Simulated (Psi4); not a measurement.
**C2H3ClNSi (SMILES C[Si](Cl)C#N): UHF/def2-SVP (ints tolerance 1e-08, sweep point 4)**

Aim: the vertical doublet–quartet gap of C2H3ClNSi at UHF/def2-SVP (ints tolerance 1e-08, sweep point 4), from 2 runs. 

The calculation is run with Psi4 1.11.

4 further runs of the same task are left out: 4 set aside as unsound or not needed. Runs told in other sessions of the task aren't counted.

### 1 The molecule

The species is C2H3ClNSi (8 atoms), meant as a doublet with charge 0. SMILES: `C[Si](Cl)C#N`. The coordinates come from a PBE0-D4/def2-TZVP relaxation.

Bond lengths: C1–Si2 1.857 Å, Si2–Cl3 2.045 Å, Si2–C4 1.842 Å, C4–N5 1.154 Å, C1–H6 1.093 Å, C1–H7 1.091 Å, C1–H8 1.092 Å. Angles: C1–Si2–Cl3 112.0°, C1–Si2–C4 109.8°, Cl3–Si2–C4 107.5°, Si2–C4–N5 174.6°, Si2–C1–H6 109.8°, Si2–C1–H7 110.5°, Si2–C1–H8 109.7°, H6–C1–H7 109.0°, H6–C1–H8 108.9°, H7–C1–H8 109.0°.

### 2 The energy at UHF/def2-SVP (ints tolerance 1e-08, sweep point 4)

The input, calc.inp:

```
memory 1.6 GB

molecule {
  0 2
  C     -0.710900    -0.544800     0.782600
  Si     0.598800     0.648200     0.225400
  Cl     2.483200    -0.092800     0.512800
  C      0.405700     0.989300    -1.574400
  N      0.241700     1.298400    -2.674300
  H     -0.600600    -1.491500     0.246800
  H     -0.626000    -0.731800     1.854000
  H     -1.699700    -0.132000     0.571400
  symmetry c1
}

set globals {
  reference uhf
  puream true
  scf_type direct
  ints_tolerance 1e-08
  maxiter 100
}

energy("hf/def2-SVP")
```

The run is started by

```
$ psi4 calc.inp calc.out -n 1
```

calc.out:

```text
Psi4 1.11 release

   => Loading Basis Set <=

    Name: DEF2-SVP
    Role: ORBITAL
    Keyword: BASIS

         ---------------------------------------------------------
                                   SCF
                              UHF Reference
                        1 Threads,   1525 MiB Core
         ---------------------------------------------------------

  ==> Geometry <==

    Molecular point group: c1
    Full point group: C1

    Geometry (in Angstrom), charge = 0, multiplicity = 2:

       Center              X                  Y                   Z               Mass
    ------------   -----------------  -----------------  -----------------  -----------------
         C           -1.676158591471    -0.891347930808     0.975140497905    12.000000000000
         SI          -0.366458591471     0.301652069192     0.417940497905    27.976926534650
         CL           1.517941408529    -0.439347930808     0.705340497905    34.968852682000
         C           -0.559558591471     0.642752069192    -1.381859502095    12.000000000000
         N           -0.723558591471     0.951852069192    -2.481759502095    14.003074004430
         H           -1.565858591471    -1.838047930808     0.439340497905     1.007825032230
         H           -1.591258591471    -1.078347930808     2.046540497905     1.007825032230
         H           -2.664958591471    -0.478547930808     0.763940497905     1.007825032230

  Running in c1 symmetry.

  Rotational constants: A =      0.13836  B =      0.07692  C =      0.05269 [cm^-1]
  Rotational constants: A =   4147.85348  B =   2306.10284  C =   1579.70010 [MHz]
  Nuclear repulsion =  238.532587666189102

  Charge       = 0
  Multiplicity = 2
  Electrons    = 53
  Nalpha       = 27
  Nbeta        = 26

  ==> Algorithm <==

  SCF Algorithm Type is DIRECT.
  DIIS enabled.
  MOM disabled.
  Fractional occupation disabled.
  Guess Type is SAD.
  Energy threshold   = 1.00e-06
  Density threshold  = 1.00e-06
  Integral threshold = 1.00e-08

  ==> Primary Basis <==

  Basis Set: DEF2-SVP
    Blend: DEF2-SVP
    Number of shells: 43
    Number of basis functions: 93
    Number of Cartesian functions: 98
    Spherical Harmonics?: true
    Max angular momentum: 2

   => Loading Basis Set <=

    Name: (DEF2-SVP AUX)
    Role: JKFIT
    Keyword: DF_BASIS_SCF

  Starting with a DF guess...

  ==> Integral Setup <==

  DFHelper Memory: AOs need 0.035 GiB; user supplied 1.118 GiB.
  SCF_SUBTYPE=INCORE selected. In-core MEM_DF algorithm will be used.
  Using in-core AOs.

  ==> MemDFJK: Density-Fitted J/K Matrices <==

    J tasked:                   Yes
    K tasked:                   Yes
    wK tasked:                   No
    Memory [MiB]:              1144
    Algorithm:                 Core
    Schwarz Cutoff:           1E-08
    Mask sparsity (%):       9.9896
    Fitting Condition:        1E-10

   => Auxiliary Basis Set <=

  Basis Set: (DEF2-SVP AUX)
    Blend: DEF2-UNIVERSAL-JKFIT
    Number of shells: 169
    Number of basis functions: 537
    Number of Cartesian functions: 641
    Spherical Harmonics?: true
    Max angular momentum: 4

  Minimum eigenvalue in the overlap matrix is 4.0296493029E-03.
  Reciprocal condition number of the overlap matrix is 7.6703640749E-04.
    Using symmetric orthogonalization.

  ==> Pre-Iterations <==

  SCF Guess: Superposition of Atomic Densities via on-the-fly atomic UHF (no occupation information).

   -------------------------
    Irrep   Nso     Nmo
   -------------------------
     A         93      93
   -------------------------
    Total      93      93
   -------------------------

  ==> Iterations <==

                           Total Energy        Delta E     RMS |[F,P]|

   @DF-UHF iter SAD:  -879.00096975789916   -8.79001e+02   0.00000e+00
   @DF-UHF iter   1:  -879.89586755174321   -8.94898e-01   4.86416e-03 DIIS/ADIIS
   @DF-UHF iter   2:  -879.99128903721316   -9.54215e-02   3.62800e-03 DIIS/ADIIS
   @DF-UHF iter   3:  -880.04514811106776   -5.38591e-02   8.28045e-04 DIIS/ADIIS
   @DF-UHF iter   4:  -880.05087671064314   -5.72860e-03   3.42771e-04 DIIS/ADIIS
   @DF-UHF iter   5:  -880.05232580061238   -1.44909e-03   9.74571e-05 DIIS
   @DF-UHF iter   6:  -880.05253413129037   -2.08331e-04   4.87315e-05 DIIS
   @DF-UHF iter   7:  -880.05258443012644   -5.02988e-05   3.29886e-05 DIIS
   @DF-UHF iter   8:  -880.05261841166589   -3.39815e-05   2.69922e-05 DIIS
   @DF-UHF iter   9:  -880.05264978661660   -3.13750e-05   2.44082e-05 DIIS
   @DF-UHF iter  10:  -880.05269451006416   -4.47234e-05   2.14604e-05 DIIS
   @DF-UHF iter  11:  -880.05276467543626   -7.01654e-05   1.58106e-05 DIIS
   @DF-UHF iter  12:  -880.05280881867179   -4.41432e-05   1.03388e-05 DIIS
   @DF-UHF iter  13:  -880.05281981492817   -1.09963e-05   7.23931e-06 DIIS
   @DF-UHF iter  14:  -880.05282517858666   -5.36366e-06   4.87436e-06 DIIS
   @DF-UHF iter  15:  -880.05282722239872   -2.04381e-06   2.84249e-06 DIIS
   @DF-UHF iter  16:  -880.05282779522599   -5.72827e-07   1.31668e-06 DIIS
   @DF-UHF iter  17:  -880.05282788816965   -9.29437e-08   6.58056e-07 DIIS

  DF guess converged.

  ==> DirectJK: Integral-Direct J/K Matrices <==

    J tasked:                  Yes
    K tasked:                  Yes
    wK tasked:                  No
    Integrals threads:           1
    Screening Type:           CSAM
    Screening Cutoff:        1E-08
    Incremental Fock:           No

   @UHF iter  18:  -880.05294719104359   -8.80053e+02   2.79920e-06 DIIS
   @UHF iter  19:  -880.05294722228916   -3.12456e-08   5.21821e-07 DIIS
  Energy and wave function converged.

  ==> Post-Iterations <==

   @Spin Contamination Metric:   4.226452762E-02
   @S^2 Expected:                7.500000000E-01
   @S^2 Observed:                7.922645276E-01
   @S   Expected:                5.000000000E-01
   @S   Observed:                5.000000000E-01

    Orbital Energies [Eh]
    ---------------------

    Alpha Occupied:

       1A   -104.807004     2A    -68.841485     3A    -15.600544
       4A    -11.264423     5A    -11.254552     6A    -10.571510
       7A     -8.046653     8A     -8.043822     9A     -8.043068
      10A     -6.210619    11A     -4.325660    12A     -4.318158
      13A     -4.316665    14A     -1.226921    15A     -1.120419
      16A     -0.981390    17A     -0.785394    18A     -0.627230
      19A     -0.604261    20A     -0.595219    21A     -0.560489
      22A     -0.543331    23A     -0.521137    24A     -0.498658
      25A     -0.487866    26A     -0.475316    27A     -0.360823

    Alpha Virtual:

      28A      0.103175    29A      0.115927    30A      0.181480
      31A      0.205725    32A      0.216585    33A      0.229986
      34A      0.244171    35A      0.268746    36A      0.311525
      37A      0.395378    38A      0.505226    39A      0.531141
      40A      0.553281    41A      0.569781    42A      0.653984
      43A      0.667573    44A      0.702374    45A      0.738869
      46A      0.740669    47A      0.759178    48A      0.791318
      49A      0.810747    50A      0.836765    51A      0.854629
      52A      0.875212    53A      0.890571    54A      0.899505
      55A      0.941719    56A      0.985783    57A      1.028644
      58A      1.057784    59A      1.066081    60A      1.080214
      61A      1.114204    62A      1.132907    63A      1.141644
      64A      1.211855    65A      1.235533    66A      1.247840
      67A      1.267796    68A      1.452679    69A      1.494141
      70A      1.517866    71A      1.631237    72A      1.767858
      73A      1.897905    74A      1.899350    75A      1.981382
      76A      1.995086    77A      2.000184    78A      2.025897
      79A      2.110111    80A      2.240371    81A      2.252450
      82A      2.509141    83A      2.576301    84A      2.578298
      85A      2.723996    86A      2.726909    87A      2.983911
      88A      3.021314    89A      3.226013    90A      3.230763
      91A      3.237360    92A      3.247110    93A      3.715549

    Beta Occupied:

       1A   -104.806029     2A    -68.834979     3A    -15.589820
       4A    -11.270549     5A    -11.252909     6A    -10.570452
       7A     -8.044892     8A     -8.042588     9A     -8.041233
      10A     -6.200497    11A     -4.313765    12A     -4.312288
      13A     -4.303824    14A     -1.208728    15A     -1.111906
      16A     -0.973558    17A     -0.767283    18A     -0.614040
      19A     -0.593692    20A     -0.587063    21A     -0.548841
      22A     -0.534553    23A     -0.496972    24A     -0.478744
      25A     -0.474551    26A     -0.469934

    Beta Virtual:

      27A      0.024168    28A      0.125468    29A      0.144261
      30A      0.199030    31A      0.220117    32A      0.231291
      33A      0.235758    34A      0.255742    35A      0.288782
      36A      0.325803    37A      0.408552    38A      0.517005
      39A      0.558745    40A      0.578004    41A      0.581738
      42A      0.673947    43A      0.688561    44A      0.716836
      45A      0.748433    46A      0.760704    47A      0.763283
      48A      0.793315    49A      0.822893    50A      0.840192
      51A      0.857517    52A      0.882830    53A      0.893002
      54A      0.905230    55A      0.947503    56A      0.992437
      57A      1.037549    58A      1.059869    59A      1.071399
      60A      1.092761    61A      1.135963    62A      1.144235
      63A      1.153864    64A      1.221346    65A      1.240060
      66A      1.254841    67A      1.271445    68A      1.460153
      69A      1.497726    70A      1.522767    71A      1.635210
      72A      1.768654    73A      1.882052    74A      1.883908
      75A      1.983417    76A      1.996600    77A      2.002179
      78A      2.027395    79A      2.113080    80A      2.243448
      81A      2.255327    82A      2.512540    83A      2.602178
      84A      2.603678    85A      2.725922    86A      2.728982
      87A      2.986949    88A      3.023288    89A      3.234380
      90A      3.238706    91A      3.239273    92A      3.248458
      93A      3.721742

    Final Occupation by Irrep:
              A
    DOCC [    26 ]
    SOCC [     1 ]
    NA   [    27 ]
    NB   [    26 ]

  @UHF Final Energy:  -880.05294722228916

   => Energetics <=

    Nuclear Repulsion Energy =            238.5325876661891016
    One-Electron Energy =               -1687.6947767575336457
    Two-Electron Energy =                 569.1092418690553814
    Total Energy =                       -880.0529472222891627

  UHF NO Occupations:
  HONO-2 :   25  A 1.9950994
  HONO-1 :   26  A 1.9852138
  HONO-0 :   27  A 1.0000000
  LUNO+0 :   28  A 0.0147862
  LUNO+1 :   29  A 0.0049006
  LUNO+2 :   30  A 0.0008353
  LUNO+3 :   31  A 0.0003203

Computation Completed

Properties will be evaluated at   0.000000,   0.000000,   0.000000 [a0]

Properties computed using the SCF density matrix

 Multipole Moments:

 ------------------------------------------------------------------------------------
     Multipole            Electronic (a.u.)      Nuclear  (a.u.)        Total (a.u.)
 ------------------------------------------------------------------------------------

 L = 1.  Multiply by 2.5417464519 to convert [e a0] to [Debye]
 Dipole X            :          6.3002454           -6.8534798           -0.5532344
 Dipole Y            :          2.4072615           -2.7766508           -0.3693893
 Dipole Z            :         -1.0933359            2.4172363            1.3239004
 Magnitude           :                                                    1.4816306

 ------------------------------------------------------------------------------------

	total time  =          6 seconds =       0.10 minutes

    Psi4 run time: 0:00:06.31
```

It took 8.4 s on 1 thread of Intel Xeon Platinum 8259CL at 2.50GHz (Skylake/Cascade Lake), shared host; peak memory 0.22 GiB.

(Continued in part 2 of 2.)
